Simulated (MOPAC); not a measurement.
# BSiH4SClO (SMILES OB(S)[SiH2]Cl), step by step

We compute a structure relaxation (singlet BSiH4SClO, PM6), then a calculation of the kind “saddle” (singlet BSiH4SClO, PM6), then a saddle-point search (singlet BSiH4SClO, PM6), then vibrational wavenumbers (singlet BSiH4SClO, PM6), then a reaction path (singlet BSiH4SClO, PM6) of BClH4OSSi. 

The calculation is run with MOPAC 23.2.5.

5 further runs of the same task are left out: 2 that didn't finish, 3 set aside as unsound or not needed.

### 1 The molecule

BSiH4SClO: 9 atoms, total charge 0, spin state singlet. SMILES: `OB(S)[SiH2]Cl`. The coordinates come from a GFN2-xTB relaxation. This is one conformer, not always the lowest. The run starts from this shape.

Bond lengths: O1–B2 1.330 Å, B2–S3 1.828 Å, B2–Si4 1.982 Å, Si4–Cl5 2.030 Å, O1–H6 0.960 Å, S3–H7 1.325 Å, Si4–H8 1.473 Å, Si4–H9 1.465 Å. Some angles: O1–B2–S3 118.7°, O1–B2–Si4 117.6°, S3–B2–Si4 123.6°, B2–Si4–Cl5 109.9°, B2–O1–H6 120.5°, B2–S3–H7 98.7°, B2–Si4–H8 114.0°, B2–Si4–H9 114.6°, Cl5–Si4–H8 105.2°, Cl5–Si4–H9 106.2°.

### 2 A geometry optimisation at PM6 (run 1)

calc.mop reads:

```
PM6 GNORM=0.2 CYCLES=200 THREADS=1 AUX(PRECISION=6)
BClH4OSSi, PM6

O     -0.791830 +1     0.680020 +1     1.583060 +1
B      0.103460 +1     0.239440 +1     0.703730 +1
S      1.875970 +1     0.314050 +1     1.142830 +1
Si    -0.573540 +1    -0.491290 +1    -1.009470 +1
Cl    -1.249140 +1     1.018250 +1    -2.186210 +1
H     -0.509210 +1     1.047950 +1     2.423540 +1
H      2.380770 +1    -0.196230 +1     0.029680 +1
H      0.450830 +1    -1.178840 +1    -1.814190 +1
H     -1.687300 +1    -1.433360 +1    -0.872960 +1
```

The run is started by

```sh
$ mopac calc.mop
```

calc.out:

```text
MOPAC v23.2.5
PM6 CALCULATION RESULTS
[...]
 *  GNORM      - EXIT WHEN GRADIENT NORM DROPS BELOW 0.200
[...]
           Empirical Formula: H4 O B S Si Cl  =     9 atoms
      MOLECULAR POINT GROUP   :   C1
[...]
 CYCLE:     1 TIME:   0.000 TIME LEFT:  2.00D  GRAD.:    62.033 HEAT: -89.94289
[...]
 CYCLE:    31 TIME:   0.008 TIME LEFT:  2.00D  GRAD.:     0.137 HEAT: -94.02468
[...]
     SCF FIELD WAS ACHIEVED
[...]
          FINAL HEAT OF FORMATION =        -94.02468 KCAL/MOL =    -393.39925 KJ/MOL
          COSMO AREA              =        148.67 SQUARE ANGSTROMS
          COSMO VOLUME            =        143.79 CUBIC ANGSTROMS
          GRADIENT NORM           =          0.13745          =       0.04582 PER ATOM
          IONIZATION POTENTIAL    =          9.162580 EV
          HOMO LUMO ENERGIES (EV) =         -9.163 -1.163
          NO. OF FILLED LEVELS    =         15
          MOLECULAR WEIGHT        =        126.4395         POINT GROUP:  C1
[...]
 DIPOLE           X         Y         Z       TOTAL
 POINT-CHG.    -0.401    -2.682    -1.282     3.000
 HYBRID         0.433     1.312     1.228     1.848
 SUM            0.032    -1.370    -0.055     1.371
[...]
 * JOB ENDED NORMALLY *
[...]
```

It took 0.14 s on 1 thread of Intel Xeon 6975P-C (Granite Rapids), shared host.

Steps, from the record of the run:

```
step  energy from the first frame kept (eV)  largest force (eV/Å)
   0                                 0.0000                1.7184
   2                                -0.1177                0.6990
   4                                -0.1586                0.1989
   6                                -0.1641                0.3075
   8                                -0.1692                0.0875
  10                                -0.1728                0.0934
  12                                -0.1746                0.0598
  14                                -0.1756                0.0627
  16                                -0.1764                0.0283
  18                                -0.1767                0.0205
  20                                -0.1768                0.0098
  22                                -0.1769                0.0172
  24                                -0.1769                0.0148
  26                                -0.1770                0.0058
  28                                -0.1770                0.0054
  30                                -0.1770                0.0034
```

After the run. Bond lengths: O1–B2 1.348 Å, B2–S3 1.823 Å, B2–Si4 2.066 Å, Si4–Cl5 2.070 Å, O1–H6 0.953 Å, S3–H7 1.351 Å, Si4–H8 1.472 Å, Si4–H9 1.472 Å. Some angles: O1–B2–S3 113.3°, O1–B2–Si4 125.0°, S3–B2–Si4 121.6°, B2–Si4–Cl5 107.4°, B2–O1–H6 124.6°, B2–S3–H7 102.5°, B2–Si4–H8 108.4°, B2–Si4–H9 111.1°, Cl5–Si4–H8 108.8°, Cl5–Si4–H9 110.2°.

### 3 A calculation of the kind “saddle” at PM6 (run 3)

calc.mop reads:

```
PM6 SINGLET XYZ CHARGE=0 BAR=0.05 SADDLE AUX(PRECISION=6) T=10M THREADS=1


O     -0.735393     0.700044     1.705616
B      0.062537     0.241759     0.720667
S      1.835728     0.318495     1.135319
Si    -0.598263    -0.540482    -1.073468
Cl    -1.237752     1.044392    -2.242122
H     -0.424729     1.052121     2.535089
H      2.420437    -0.132931     0.003637
H      0.538779    -1.194897    -1.741687
H     -1.700308    -1.492595    -0.862931

O      0.769725     0.272242     0.682954
B     -0.011633    -0.039375    -0.176550
S      2.699089     0.612773     2.672027
Si    -1.320573    -0.609297    -1.621111
Cl    -2.169414     1.120185    -2.347495
H      1.372734     0.350624     2.723595
H      2.730960     0.791303     1.331069
H     -0.577883    -1.296150    -2.684269
H     -2.347869    -1.463988    -1.014593
```

The run is started by

```sh
$ mopac calc.mop
```

calc.out:

```text
MOPAC v23.2.5
PM6 CALCULATION RESULTS
[...]
           Empirical Formula: H4 O B S Si Cl  =     9 atoms
      MOLECULAR POINT GROUP   :   C1
[...]
 GRADIENT NORM       0.167810
[...]
 GRADIENT NORM       4.523019
[...]
 GRADIENT NORM      15.554185
[...]
     SCF FIELD WAS ACHIEVED
[...]
          FINAL HEAT OF FORMATION =        -65.81586 KCAL/MOL =    -275.37354 KJ/MOL
          COSMO AREA              =        149.14 SQUARE ANGSTROMS
          COSMO VOLUME            =        142.78 CUBIC ANGSTROMS
          GRADIENT NORM           =          6.81677          =       2.27226 PER ATOM
          IONIZATION POTENTIAL    =          9.149677 EV
          HOMO LUMO ENERGIES (EV) =         -9.150 -1.203
          NO. OF FILLED LEVELS    =         15
          MOLECULAR WEIGHT        =        126.4395         POINT GROUP:  C1
[...]
              NET ATOMIC CHARGES AND DIPOLE CONTRIBUTIONS
  ATOM NO.   TYPE          CHARGE      No. of ELECS.   s-Pop       p-Pop       d-Pop
    1          O          -0.516484        6.5165     1.80207     4.71442
    2          B           0.195712        2.8043     1.18158     1.62271
    3          S          -0.586686        6.5867     1.92091     4.53938     0.12639
    4         Si           0.478852        3.5211     1.20748     1.69917     0.61449
    5         Cl          -0.216591        7.2166     1.99415     5.22054     0.00190
    6          H           0.427448        0.5726     0.57255
    7          H           0.213825        0.7862     0.78617
    8          H           0.001191        0.9988     0.99881
    9          H           0.002733        0.9973     0.99727
 DIPOLE           X         Y         Z       TOTAL
 POINT-CHG.    -0.130    -1.437    -1.993     2.460
 HYBRID         0.966     0.669     0.750     1.395
[...]
 * JOB ENDED NORMALLY *
[...]
```

Run time: 1.6 s. Hardware: 1 thread of Intel Xeon 6975P-C (Granite Rapids), shared host.

### 4 Base: a saddle-point search at PM6 (run 4)

bclh4ossi.mop reads:

```
gnorm=0.1 cycles=150 ts pm6 aux(precision=9) threads=1


O     -0.244866 +1     0.568740 +1     1.489655 +1
B      0.018412 +1     0.096471 +1     0.310745 +1
S      1.959591 +1    -0.175082 +1     0.804128 +1
Si    -0.768358 +1    -0.651377 +1    -1.413924 +1
Cl    -1.744603 +1     0.909792 +1    -2.348071 +1
H      0.962799 +1     0.463323 +1     1.995174 +1
H      2.691701 +1     0.887981 +1     0.405456 +1
H      0.263783 +1    -1.186828 +1    -2.311525 +1
H     -1.734418 +1    -1.696163 +1    -1.027118 +1
```

The run is started by

```sh
$ mopac bclh4ossi.mop
```

bclh4ossi.out:

```text
MOPAC v23.2.5
PM6 CALCULATION RESULTS
[...]
 *  GNORM      - EXIT WHEN GRADIENT NORM DROPS BELOW 0.100
[...]
           Empirical Formula: H4 O B S Si Cl  =     9 atoms
      MOLECULAR POINT GROUP   :   C1
[...]
 CYCLE:     1 TIME:   0.094 TIME LEFT:  2.00D  GRAD.:    14.384 HEAT: -65.74794
[...]
 CYCLE:    84 TIME:   0.008 TIME LEFT:  2.00D  GRAD.:     0.079 HEAT: -71.22134
[...]
     SCF FIELD WAS ACHIEVED
[...]
          FINAL HEAT OF FORMATION =        -71.22134 KCAL/MOL =    -297.99007 KJ/MOL
          COSMO AREA              =        140.86 SQUARE ANGSTROMS
          COSMO VOLUME            =        136.14 CUBIC ANGSTROMS
          GRADIENT NORM           =          0.07855          =       0.02618 PER ATOM
          IONIZATION POTENTIAL    =          9.673982 EV
          HOMO LUMO ENERGIES (EV) =         -9.674 -1.024
          NO. OF FILLED LEVELS    =         15
          MOLECULAR WEIGHT        =        126.4395         POINT GROUP:  Cs
[...]
 DIPOLE           X         Y         Z       TOTAL
 POINT-CHG.     1.921    -1.565    -0.811     2.607
 HYBRID         0.106     0.648     1.581     1.712
 SUM            2.027    -0.917     0.770     2.354
[...]
 * JOB ENDED NORMALLY *
[...]
```

It took 0.62 s on 1 thread of Intel Xeon 6975P-C (Granite Rapids), shared host.

Step by step:

```
step  energy from the first frame kept (eV)  largest force (eV/Å)
   0                                 0.0000                0.4511
   4                                -0.0263                0.1549
   8                                -0.0490                0.5409
  12                                -0.0633                0.1551
  16                                -0.0762                0.1177
  20                                -0.1158                0.3805
  24                                -0.2103                0.5457
  28                                -0.2217                0.2519
  32                                -0.2241                0.0778
  36                                -0.2257                0.1339
  40                                -0.2287                0.0625
  44                                -0.2299                0.0527
  48                                -0.2312                0.1480
  52                                -0.2326                0.0883
  56                                -0.2342                0.0631
  60                                -0.2365                0.0973
  64                                -0.2372                0.0703
  68                                -0.2373                0.0072
  72                                -0.2373                0.0083
  76                                -0.2373                0.0252
  80                                -0.2373                0.0056
  83                                -0.2373                0.0016
```

After the run. Bond lengths: O1–B2 1.278 Å, B2–Si4 2.076 Å, S3–Si4 2.404 Å, Si4–Cl5 2.077 Å, S3–H7 1.345 Å, Si4–H8 1.471 Å, Si4–H9 1.471 Å. Some angles: O1–B2–Si4 155.0°, B2–Si4–S3 58.1°, B2–Si4–Cl5 95.0°, S3–Si4–Cl5 153.0°, B2–Si4–H8 117.1°, B2–Si4–H9 118.4°, S3–Si4–H8 91.7°, S3–Si4–H9 91.2°, Cl5–Si4–H8 102.8°, Cl5–Si4–H9 102.5°. A long bond or contact: O1–H6 1.257 Å.

### 5 Base: the harmonic vibrations at PM6 (run 5)

calc.mop reads:

```
FORCE PM6 AUX(PRECISION=9) THREADS=1
frequencies of BClH4OSSi

O     -0.075181 +1     1.036614 +1     1.654046 +1
B     -0.412443 +1     0.689196 +1     0.470866 +1
S      1.438591 +1    -0.485728 +1     0.430249 +1
Si    -0.177670 +1    -0.299672 +1    -1.339421 +1
Cl    -1.958251 +1     0.391675 +1    -2.154742 +1
H      1.014354 +1     0.431281 +1     1.817364 +1
H      2.517293 +1    -1.272167 +1     0.267928 +1
H      0.833591 +1     0.231512 +1    -2.266023 +1
H     -0.358996 +1    -1.759239 +1    -1.367880 +1
```

The run is started by

```sh
$ mopac calc.mop
```

calc.out:

```text
MOPAC v23.2.5
PM6 CALCULATION RESULTS
[...]
           Empirical Formula: H4 O B S Si Cl  =     9 atoms
      MOLECULAR POINT GROUP   :   Cs
[...]
 DIPOLE           X         Y         Z       TOTAL
 POINT-CHG.     0.669     2.520    -0.013     2.607
 HYBRID        -1.667    -0.388     0.024     1.712
 SUM           -0.998     2.132     0.011     2.354
          GRADIENT NORM =   0.08877
[...]
         ENERGY IS NOT MEANINGFULL. ZERO POINT ENERGY PRINTED
[...]
 FREQUENCY         -1145.60         O 1 -- H 6         -58.0% (-91.3%)     76.1%
[...]
 FREQUENCY            87.78         Si4 -- Cl5         +23.3% (367.1%)      0.0%
[...]
 FREQUENCY          1820.23         O 1 -- H 6         +44.0% ( 88.3%)     75.9%
[...]
 FREQUENCY          2101.34         Si4 -- H 9         +49.8% ( 70.6%)     97.8%
[...]
 FREQUENCY          2120.67         Si4 -- H 8         +49.6% ( 71.0%)     98.8%
[...]
 FREQUENCY          2708.84         S 3 -- H 7         +99.4% (100.0%)     99.9%
[...]
           FORCE CONSTANT IN CARTESIAN COORDINATES (Millidynes/A)
    ATOM   CHEMICAL       X               Y               Z
   NUMBER   SYMBOL  FORCE CONSTANT  FORCE CONSTANT  FORCE CONSTANT
      1       O        7.934982        1.449109        0.371994
      2       B        9.735281        1.278300        0.392465
      3       S        1.451280        6.087173        0.136113
      4      Si        3.364792        3.190267        4.274840
      5      Cl        0.622123        1.613512        0.161992
      6       H        1.237921       -0.085286        0.203640
      7       H        0.203002        4.206838        0.015645
      8       H        0.546691        0.783146        1.895861
      9       H        0.543336        0.797560        1.884801
[...]
 * JOB ENDED NORMALLY *
[...]
```

Wall time 0.26 s (1 thread of Intel Xeon 6975P-C (Granite Rapids), shared host).

### 6 Base: the intrinsic reaction coordinate at PM6 (path step 0.1 angstrom) (run 6)

calc.mop reads:

```
PM6 CYCLES=60 X-PRIORITY=0.1 IRC=1* AUX(PRECISION=6) T=10M THREADS=1
irc of BClH4OSSi

O -0.075181 1 1.036614 1 1.654046 1
B -0.412443 1 0.689196 1 0.470866 1
S 1.438591 1 -0.485728 1 0.430249 1
Si -0.177670 1 -0.299672 1 -1.339421 1
Cl -1.958251 1 0.391675 1 -2.154742 1
H 1.014354 1 0.431281 1 1.817364 1
H 2.517293 1 -1.272167 1 0.267928 1
H 0.833591 1 0.231512 1 -2.266023 1
H -0.358996 1 -1.759239 1 -1.367880 1
```

The run is started by

```sh
$ mopac calc.mop
```

calc.out:

```text
MOPAC v23.2.5
PM6 CALCULATION RESULTS
[...]
          CARTESIAN COORDINATES
    NO.       ATOM           X           Y           Z
     1         O         -0.0752      1.0366      1.6540
     2         B         -0.4124      0.6892      0.4709
     3         S          1.4386     -0.4857      0.4302
     4        Si         -0.1777     -0.2997     -1.3394
     5        Cl         -1.9583      0.3917     -2.1547
     6         H          1.0144      0.4313      1.8174
     7         H          2.5173     -1.2722      0.2679
     8         H          0.8336      0.2315     -2.2660
     9         H         -0.3590     -1.7592     -1.3679
           Empirical Formula: H4 O B S Si Cl  =     9 atoms
      MOLECULAR POINT GROUP   :   Cs
[...]
 DIPOLE           X         Y         Z       TOTAL
 POINT-CHG.     0.670     2.521    -0.013     2.608
 HYBRID        -1.669    -0.390     0.025     1.714
 SUM           -0.998     2.131     0.011     2.353
          GRADIENT NORM =   0.09440
[...]
     POINT   POTENTIAL  +  ENERGY LOST   =   TOTAL      ERROR    REF%   MOVEMENT
       1     -71.22134      0.00000        -71.22134   0.00000     1   %  0.0000
[...]
     POINT   POTENTIAL  +  ENERGY LOST   =   TOTAL      ERROR    REF%   MOVEMENT
       1     -71.22131      0.00000        -71.22131   0.00000     1   %  0.0000
[...]
 * JOB ENDED NORMALLY *
[...]
```

It took 7.5 s on 1 thread of Intel Xeon 6975P-C (Granite Rapids), shared host.

Steps, from the record of the run:

```
step  energy from the first frame kept (eV)
   0                                 0.0000
   5                                 0.0098
  10                                 0.0252
  15                                 0.0471
  20                                 0.0829
  25                                 0.1284
  30                                 0.1623
  35                                 0.2118
  40                                 0.3116
  45                                 0.5673
  50                                 0.9400
  55                                 0.8153
  60                                 0.5755
  65                                 0.4028
  70                                 0.2776
  75                                 0.1729
  80                                 0.0683
  85                                -0.0508
  90                                -0.1737
  95                                -0.2574
 100                                -0.3043
 105                                -0.3433
 110                                -0.3711
```

### 7 Summary of results

| quantity | value |
| --- | --- |
| run 1, PM6: dipole moment | 1.37 D |
| run 1, PM6: HOMO energy | -9.16 eV |
| run 1, PM6: LUMO energy | -1.16 eV |
| run 1, PM6: HOMO–LUMO gap | 8.00 eV |
| run 1, PM6: heat of formation | -94.0 kcal/mol |
| run 3, PM6: dipole moment | 1.68 D |
| run 3, PM6: HOMO energy | -9.15 eV |
| run 3, PM6: LUMO energy | -1.20 eV |
| run 3, PM6: HOMO–LUMO gap | 7.95 eV |
| run 3, PM6: heat of formation | -65.8 kcal/mol |
| base, run 4: dipole moment | 2.35 D |
| base, run 4: HOMO energy | -9.67 eV |
| base, run 4: LUMO energy | -1.02 eV |
| base, run 4: HOMO–LUMO gap | 8.65 eV |
| base, run 4: heat of formation | -71.2 kcal/mol |
| base, run 5: heat of formation | -71.2 kcal/mol |
| base, run 5: lowest harmonic wavenumber | 1146i cm⁻¹ (imaginary) |
| base, run 5: highest harmonic wavenumber | 2709 cm⁻¹ |
| base, run 6: heat of formation | -71.2 kcal/mol |

The optimisation (run 1, PM6) took 30 steps and changed the energy by -0.177 eV. 1 mode is imaginary (lowest 1146i cm⁻¹): a first-order saddle point.
